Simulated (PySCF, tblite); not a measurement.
# C₂H₈O₂SeSi₂: geometry, infrared bands and NMR shifts

Wanted: the infrared bands and NMR shifts of C₂H₈O₂SeSi₂ (`O=CCO[SiH2][Se][SiH3]`), by calculation.

Computed with tblite 0.8.0 and PySCF 2.14.0, with density-fitted response routines of our own, on a single molecule in the gas phase. Atoms count from 0, in the outputs and in this text.

## 1. The molecule as given

15 atoms, charge 0, multiplicity 1; geometry from: force field or distance geometry start.

Bonds of the start (Å): O0–C1 1.22, C1–C2 1.51, C2–O3 1.40, O3–Si4 1.75, Si4–Se5 2.28, Se5–Si6 2.29, C1–H7 1.08, C2–H8 1.12, C2–H9 1.11, Si4–H10 1.47, Si4–H11 1.47, Si6–H12 1.46, Si6–H13 1.47, Si6–H14 1.48.

## 2. Relaxing the molecule with GFN2-xTB

The job: settings as JSON, then the geometry in Å.

```
{"job": {"kind": "relax", "xc": "GFN2-xTB", "basis": "xTB"}, "charge": 0, "multiplicity": 1}
O     -1.822900     0.475400    -2.142000
C     -2.381400     0.437500    -1.059600
C     -1.609200    -0.032600     0.155800
O     -0.546300     0.859700     0.373200
Si     0.357700     0.293200     1.757800
Se     1.525000    -1.591800     1.210000
Si     2.518000    -0.523100    -0.550300
H     -3.411400     0.729900    -0.953700
H     -2.312700    -0.039000     1.020900
H     -1.262800    -1.065200    -0.044500
H      1.303700     1.341200     2.154700
H     -0.546200     0.009500     2.880300
H      3.465500    -1.436000    -1.186700
H      1.491800    -0.124800    -1.519300
H      3.226700     0.674400    -0.061000
```

The run is started by

```
$ OMP_NUM_THREADS=1 python probes_run.py task.json out
```

One launch serves the whole session: the jobs run in the order shown.

Output:

```text
step      E/eV     max force
  0    -630.80189    2.823
  1    -630.94145    3.242
  2    -631.05755    0.751
  3    -631.09005    0.638
  4    -631.12123    0.432
  5    -631.13659    0.403
  6    -631.15555    0.410
  7    -631.16803    0.313
  8    -631.18137    0.309
  9    -631.19111    0.266
 10    -631.19903    0.286
 11    -631.20691    0.253
 12    -631.21721    0.319
 13    -631.23085    0.375
 14    -631.24689    0.343
 15    -631.25917    0.310
 16    -631.26651    0.271
 17    -631.27350    0.201
 18    -631.27974    0.206
 19    -631.28532    0.228
 20    -631.29146    0.275
 21    -631.29784    0.258
 22    -631.30360    0.219
 23    -631.30863    0.228
 24    -631.31342    0.223
 25    -631.31797    0.186
 26    -631.32190    0.189
 27    -631.32481    0.178
 28    -631.32678    0.103
 29    -631.32858    0.203
 30    -631.33057    0.179
 31    -631.33271    0.090
 32    -631.33430    0.091
 33    -631.33601    0.106
 34    -631.33734    0.150
 35    -631.33835    0.075
 36    -631.33914    0.086
 37    -631.33984    0.098
 38    -631.34065    0.140
 39    -631.34167    0.138
 40    -631.34257    0.096
 41    -631.34355    0.076
 42    -631.34475    0.091
 43    -631.34648    0.122
 44    -631.34901    0.155
 45    -631.35262    0.193
 46    -631.35729    0.246
 47    -631.35402    0.965
 48    -631.36469    0.150
 49    -631.36720    0.132
 50    -631.37260    0.326
 51    -631.37551    0.252
 52    -631.38760    0.287
 53    -631.39862    0.556
 54    -631.40604    0.318
 55    -631.41418    0.390
 56    -631.42024    0.130
 57    -631.42370    0.145
 58    -631.42934    0.194
 59    -631.43445    0.202
 60    -631.44197    0.222
 61    -631.44760    0.256
 62    -631.44945    0.246
 63    -631.45290    0.174
 64    -631.45643    0.222
 65    -631.45968    0.229
 66    -631.46321    0.283
 67    -631.46655    0.197
 68    -631.47009    0.175
 69    -631.47461    0.177
 70    -631.47819    0.164
 71    -631.48053    0.132
 72    -631.48228    0.163
 73    -631.48448    0.156
 74    -631.48761    0.186
 75    -631.49126    0.256
 76    -631.49507    0.195
 77    -631.49864    0.161
 78    -631.50316    0.143
 79    -631.50821    0.181
 80    -631.51589    0.293
 81    -631.52280    0.583
 82    -631.52847    0.403
 83    -631.53975    0.341
 84    -631.54807    0.209
 85    -631.55751    0.426
 86    -631.56966    0.369
 87    -631.56962    0.390
 88    -631.58870    0.435
 89    -631.59447    0.531
 90    -631.59956    0.174
 91    -631.60404    0.114
 92    -631.60750    0.199
 93    -631.61034    0.240
 94    -631.61236    0.189
 95    -631.61368    0.133
 96    -631.61494    0.089
 97    -631.61653    0.119
 98    -631.61804    0.094
 99    -631.61915    0.083
100    -631.61994    0.071
101    -631.62072    0.059
102    -631.62144    0.055
103    -631.62198    0.074
104    -631.62235    0.054
105    -631.62263    0.037
106    -631.62288    0.042
107    -631.62315    0.050
108    -631.62356    0.052
109    -631.62425    0.058
110    -631.62525    0.066
111    -631.62627    0.067
112    -631.62693    0.054
113    -631.62731    0.043
114    -631.62761    0.041
115    -631.62793    0.043
116    -631.62829    0.050
117    -631.62873    0.064
118    -631.62934    0.072
119    -631.63011    0.073
120    -631.63085    0.059
121    -631.63136    0.059
122    -631.63176    0.065
123    -631.63223    0.102
124    -631.63294    0.120
125    -631.63389    0.117
126    -631.63496    0.088
127    -631.63591    0.067
128    -631.63650    0.103
129    -631.63680    0.038
130    -631.63696    0.033
131    -631.63707    0.043
132    -631.63720    0.036
133    -631.63749    0.046
134    -631.63798    0.055
135    -631.63836    0.039
136    -631.63876    0.054
137    -631.63914    0.063
138    -631.63965    0.059
139    -631.64020    0.043
140    -631.64073    0.033
141    -631.64110    0.033
142    -631.64131    0.053
143    -631.64140    0.025
144    -631.64149    0.058
145    -631.64156    0.060
146    -631.64165    0.028
147    -631.64171    0.026
148    -631.64182    0.013
149    -631.64184    0.012
150    -631.64185    0.012
151    -631.64187    0.011
152    -631.64190    0.015
153    -631.64192    0.017
154    -631.64195    0.013
155    -631.64196    0.011
156    -631.64198    0.013
157    -631.64199    0.015
158    -631.64202    0.015
159    -631.64208    0.016
160    -631.64216    0.021
161    -631.64225    0.020
162    -631.64233    0.016
163    -631.64238    0.012
164    -631.64240    0.012
165    -631.64241    0.011
166    -631.64243    0.010
167    -631.64245    0.011
168    -631.64248    0.013
169    -631.64250    0.014
170    -631.64252    0.011
171    -631.64253    0.008
```

Relaxation path: (not every step is listed)

```csv
step,energy from step 0 (eV),largest force (eV/Å)
0,0.0000,2.8227
1,-0.1396,3.2423
2,-0.2557,0.7514
3,-0.2882,0.6377
4,-0.3193,0.4318
5,-0.3347,0.4033
6,-0.3537,0.4098
7,-0.3661,0.3128
8,-0.3795,0.3092
23,-0.5067,0.2283
38,-0.5388,0.1395
53,-0.5967,0.5561
68,-0.6682,0.1748
83,-0.7379,0.3412
98,-0.8161,0.0936
113,-0.8254,0.0427
128,-0.8346,0.1027
143,-0.8395,0.0251
158,-0.8401,0.0149
166,-0.8405,0.0097
167,-0.8406,0.0110
168,-0.8406,0.0130
169,-0.8406,0.0141
170,-0.8406,0.0107
171,-0.8406,0.0079
```

Close pairs (by a distance rule), those that changed most:

```csv
bond,before (Å),after (Å),change (Å)
O3–Si4,1.748,1.624,-0.124
C1–H7,1.076,1.103,+0.027
C2–O3,1.405,1.380,-0.025
O0–C1,1.219,1.197,-0.022
C2–H8,1.115,1.097,-0.018
Si6–H14,1.475,1.459,-0.016
Si4–H11,1.469,1.454,-0.015
C1–C2,1.515,1.500,-0.014
```

The final coordinates are the input of the step that follows.

## 3. Infrared spectrum with GFN2-xTB

The job: settings as JSON, then the geometry in Å.

```
{"job": {"kind": "ir", "xc": "GFN2-xTB", "basis": "xTB"}, "charge": 0, "multiplicity": 1}
O     -0.653912     0.832008    -0.952251
C     -1.723410     0.319772    -0.789548
C     -2.234851    -0.104533     0.555591
O     -1.409139     0.276639     1.593318
Si     0.210605     0.391342     1.611455
Se     1.155253    -1.420187     0.560876
Si     2.640461    -0.454964    -0.874448
H     -2.408112     0.100324    -1.626164
H     -3.234203     0.316030     0.721563
H     -2.328286    -1.202900     0.529337
H      0.782654     1.617427     1.080671
H      0.409150     0.211982     3.040744
H      3.548341    -1.541237    -1.220167
H      1.925530     0.046506    -2.040924
H      3.315504     0.619780    -0.154414
```

Output:

```text
mode    cm-1     km/mol
  1      -9.3      3.72
  2      45.8      9.22
  3      63.9      9.24
  4      75.9      0.56
  5      96.6      2.21
  6     149.8     27.73
  7     189.1      7.67
  8     218.5      2.56
  9     335.0      9.72
 10     352.4     63.40
 11     369.6     23.83
 12     515.1     22.33
 13     517.8     29.00
 14     538.2     25.39
 15     608.7     62.07
 16     676.4      6.83
 17     702.2    218.16
 18     747.7    480.86
 19     752.1    243.46
 20     754.3    363.23
 21     769.2    249.49
 22     780.7     76.97
 23     814.4    192.29
 24     931.7     30.45
 25    1001.3      2.14
 26    1173.9     43.82
 27    1186.1     93.79
 28    1277.3      5.51
 29    1327.4     16.99
 30    1405.2     29.92
 31    1786.1    216.64
 32    2289.1    178.92
 33    2309.4    148.81
 34    2311.7    166.15
 35    2319.5    406.07
 36    2338.6    199.02
 37    2811.9     92.91
 38    2844.1     11.17
 39    2915.0     20.20
```

The strongest bands and the atoms that carry them (share of the mass-weighted mode):

```csv
cm⁻¹,km/mol,atoms
702,218.2,"H11 36 %, H10 25 %, H7 10 %"
748,480.9,"H12 40 %, H14 37 %, H13 14 %"
752,243.5,"H12 46 %, H14 30 %, H13 19 %"
754,363.2,"O3 27 %, Si4 18 %, H10 17 %, H11 11 %"
769,249.5,"H13 53 %, H14 26 %, H12 12 %"
1786,216.6,"C1 59 %, O0 40 %"
2320,406.1,"H10 55 %, H12 24 %"
2339,199.0,"H11 83 %, H10 15 %"
```

## 4. Nuclear shieldings: PBE0/pcSseg-1

Same as in step 3 but for these lines:

```diff
@@ -1,2 +1,2 @@
-{"job": {"kind": "ir", "xc": "GFN2-xTB", "basis": "xTB"}, "charge": 0, "multiplicity": 1}
+{"job": {"kind": "nmr", "xc": "PBE0", "basis": "pcSseg-1"}, "charge": 0, "multiplicity": 1}
 O     -0.653912     0.832008    -0.952251
```

Method: GIAO PBE0/pcSseg-1 NMR shielding, non-relativistic, gas phase.

Output:

```text
coarse grid: 60656 points
cycle   1  E = -3210.8048702982  dE = -9.780e-02  |g| = 1.136e+00  |ddm| = 3.655e+00
cycle   2  E = -3210.3364987589  dE =  4.684e-01  |g| = 1.863e+00  |ddm| = 2.213e+00
cycle   3  E = -3210.9623582429  dE = -6.259e-01  |g| = 3.290e-01  |ddm| = 1.761e+00
cycle   4  E = -3210.9787958898  dE = -1.644e-02  |g| = 1.322e-01  |ddm| = 2.945e-01
cycle   5  E = -3210.9817377372  dE = -2.942e-03  |g| = 3.780e-02  |ddm| = 1.243e-01
cycle   6  E = -3210.9819647020  dE = -2.270e-04  |g| = 5.307e-03  |ddm| = 3.150e-02
cycle   7  E = -3210.9819714392  dE = -6.737e-06  |g| = 2.321e-03  |ddm| = 8.814e-03
final grid: 124736 points
cycle   8  E = -3210.9819535251  dE =  1.030e-06  |g| = 3.297e-03  |ddm| = 6.448e-03
cycle   9  E = -3210.9819499447  dE =  3.580e-06  |g| = 5.443e-03  |ddm| = 8.333e-03
cycle  10  E = -3210.9819556962  dE = -5.751e-06  |g| = 9.029e-04  |ddm| = 4.896e-03
cycle  11  E = -3210.9819558493  dE = -1.531e-07  |g| = 4.748e-05  |ddm| = 7.371e-04
cycle  12  E = -3210.9819558498  dE = -4.684e-10  |g| = 1.046e-05  |ddm| = 4.918e-05
converged SCF energy = -3210.9819558498

GIAO shielding tensors (ppm)
atom      isotropic    diamagn.    paramagn.     s11        s22        s33       span
  0 O     -328.766     405.540    -734.306   -921.466   -446.394    381.564   1303.029
  1 C      -21.822     250.753    -272.575   -121.896    -35.647     92.075    213.971
  2 C      112.739     250.991    -138.252     83.037    101.181    154.001     70.964
  3 O      309.899     395.789     -85.890    245.159    319.058    365.481    120.322
  4 Si     358.532     879.179    -520.647    309.795    353.102    412.698    102.904
  5 Se    2341.901    3006.784    -664.883   2134.845   2284.136   2606.722    471.878
  6 Si     408.868     879.905    -471.038    376.048    397.814    452.741     76.693
  7 H       21.881      28.615      -6.734     19.607     21.823     24.212      4.605
  8 H       26.915      27.868      -0.953     22.375     25.541     32.831     10.456
  9 H       26.793      30.319      -3.526     22.178     25.994     32.207     10.029
 10 H       25.437      30.617      -5.181     21.716     24.141     30.453      8.737
 11 H       26.084      28.960      -2.876     21.221     24.956     32.075     10.854
 12 H       27.154      28.667      -1.513     22.698     24.883     33.880     11.182
 13 H       26.787      29.532      -2.745     22.078     25.232     33.052     10.973
 14 H       27.030      28.899      -1.869     22.605     25.102     33.383     10.778
```

It took 87 s on 1 thread of Intel Xeon at 2.50GHz, shared host; peak memory 1 GiB.

The references, computed at this level on geometries of the same kind, shield at (ppm): 1H TMS 31.72, 13C TMS 186.9, 29Si TMS 349.2, 17O H2O 336.1, 77Se Me2Se 1758. Their shielding less the atom's gives the shift. The references are single molecules in the gas phase, so shifts against H2O, NH3, PH3, H3PO4 or CFCl3 are not on the usual liquid scales and can be off by tens of ppm. Atoms listed in one row are averaged.

```csv
atoms,environment,σ (ppm),δ (ppm)
C1,aldehyde carbonyl carbon,-21.8,208.7
C2,"sp3 CH2 bonded to O, α to a carbonyl",112.7,74.2
H7,hydrogen on an aldehyde carbonyl carbon,21.88,9.84
"H10, H11","hydrogen on a silicon bonded to O, Se",25.76,5.96
"H8, H9","hydrogen on an sp3 CH2 bonded to O, α to a carbonyl",26.85,4.86
"H12, H13, H14",hydrogen on a silicon bonded to Se,26.99,4.73
O0,aldehyde oxygen,-328.8,664.8
O3,"oxygen bonded to C, Si",309.9,26.2
Si4,"silicon bonded to O, Se, 2 H",358.5,-9.4
Si6,"silicon bonded to Se, 3 H",408.9,-59.7
Se5,selenium bonded to 2 Si,2342,-584
```

The run also stored atomic charges by several schemes (e):

```csv
atoms,Mulliken,IAO,Hirshfeld,ESP fit
O0,-0.36,-0.37,-0.17,-0.41
C1,0.21,0.26,0.14,0.43
C2,0.07,-0.10,0.00,0.02
O3,-0.62,-0.62,-0.22,-0.33
Si4,0.86,0.88,0.34,0.47
Se5,-0.68,-0.39,-0.17,-0.33
Si6,0.52,0.50,0.28,0.27
```

Mayer bond orders: O0–C1 1.97, C1–C2 0.99, C2–O3 0.92, O3–Si4 0.95, Si4–Se5 0.88, Se5–Si6 0.93.

## 5. Summary of results

```
                                                              quantity                       value
                             strongest single infrared mode (GFN2-xTB)        748 cm⁻¹, 481 km/mol
                                          zero-point energy (GFN2-xTB)               57.6 kcal/mol
                                13C shifts against TMS (PBE0/pcSseg-1)             208.7, 74.2 ppm
1H shifts against TMS (PBE0/pcSseg-1, means over atoms taken as alike)  9.84, 5.96, 4.86, 4.73 ppm
                                17O shifts against H2O (PBE0/pcSseg-1)             664.8, 26.2 ppm
                               29Si shifts against TMS (PBE0/pcSseg-1)             -9.4, -59.7 ppm
                             77Se shifts against Me2Se (PBE0/pcSseg-1)                    -584 ppm
```

What this shows: The optimisation took 171 steps and gained 0.841 eV; among the close pairs (by a distance rule), O3–Si4 changed most, from 1.748 to 1.624 Å. The lowest mode is slightly imaginary (9i cm⁻¹), a soft motion within the noise of the Hessian, so the minimum is not strictly shown. The strongest single mode, at 748 cm⁻¹, moves mainly H12 and H14. Unscaled tight-binding wavenumbers are off by several per cent, some by more. Its intensities can rank the bands wrongly. The most deshielded carbon is C1 (aldehyde carbonyl carbon), at 208.7 ppm: low-lying n→π* states of the double bond to the heteroatom give a large paramagnetic term (-273 ppm). H7 (hydrogen on an aldehyde carbonyl carbon) lies farthest downfield among hydrogen, at 9.84 ppm; the C=O anisotropy and electron withdrawal place aldehyde protons far downfield. At PBE0/pcSseg-1: Shielding is most anisotropic at O0 (span 1303 ppm, paramagnetic term -734 ppm). Spin-orbit coupling is left out, which matters for shieldings and couplings at and beside the heavy atoms.
